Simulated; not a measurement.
# CH₇ClP₂Si, SMILES C[Si](P)(P)Cl: vertical energies of changing the electron count

Computed with the Python package of the program (0.2.0).

The script, `run_ip.py`:
```python
"""Vertical ionisation energy and electron affinity of CH7ClP2Si."""

import dft as az

config = {
    "basis_set": "def2-SVPD",
    "functional": "cam_b3lyp",
}


def total_energy(molecule, charge=0, unpaired=0):
    calc = molecule.calculation().basis(gaussian=config["basis_set"]).functional(config["functional"])
    if charge:
        calc = calc.charge(charge)
    if unpaired:
        calc = calc.spin("collinear", total=unpaired)
    return calc.run(threads=1, backend="cpu").report["free_energy_ev"]

GEOMETRY = """
C     1.60170   -0.40280    0.83060
Si    0.16070   -0.48710   -0.30430
P    -1.72090   -0.68140    0.84530
P     0.01510    1.36310   -1.51070
Cl    0.33950   -2.08820   -1.56200
H     1.68460   -1.30700    1.44250
H     1.52900    0.44830    1.51570
H     2.54170   -0.29760    0.27920
H    -2.61350   -0.51230   -0.23820
H    -1.80530    0.65680    1.29290
H    -1.24500    1.09940   -2.09550
H    -0.48750    2.20880   -0.49550
"""

geometry = az.Crystal.molecule()
for line in GEOMETRY.strip().splitlines():
    symbol, *xyz = line.split()
    geometry = geometry.atom(symbol, [float(v) for v in xyz])

# total-energy differences at one geometry
parent = total_energy(geometry, 0, 0)
cation = total_energy(geometry, 1, 1)
print(f"E(N)   = {parent:.5f} eV")
print(f"E(N-1) = {cation:.5f} eV  (1 unpaired)")
print(f"vertical ionisation energy {cation - parent:.3f} eV")
anion = total_energy(geometry, -1, 1)
print(f"E(N+1) = {anion:.5f} eV  (1 unpaired)")
print(f"vertical electron affinity {parent - anion:.3f} eV" + ("" if anion < parent else " (unbound in this basis)"))
print(f"fundamental gap IP - EA = {cation + anion - 2 * parent:.3f} eV")
```

`python run_ip.py` gives:
```text
E(N)   = -40118.24725 eV
E(N-1) = -40109.68760 eV  (1 unpaired)
vertical ionisation energy 8.560 eV
E(N+1) = -40117.09066 eV  (1 unpaired)
vertical electron affinity -1.157 eV (unbound in this basis)
fundamental gap IP - EA = 9.716 eV
```

At this unrelaxed geometry removing an electron costs 8.56 eV and an added one is unbound in this basis (by 1.16 eV).

What to keep in mind:
- Total energies depend on the basis set; only differences at equal settings carry meaning.
- The geometry is a force-field or estimated start, not a minimum of this method, and the basis set is short of its limit. All parts are taken at fixed geometry, without zero-point energy. At an unrelaxed start these energies can be a whole eV from those at the minimum, and a small affinity can change sign.
- A negative electron affinity means that the anion is unbound here; its size hangs on the basis and tends to about zero as the basis grows, and so does its part in any gap built on it.
- Finished in 2.4 min on 1 thread of Arm Neoverse V1, with other jobs on the host, peak memory 1.4 GiB.
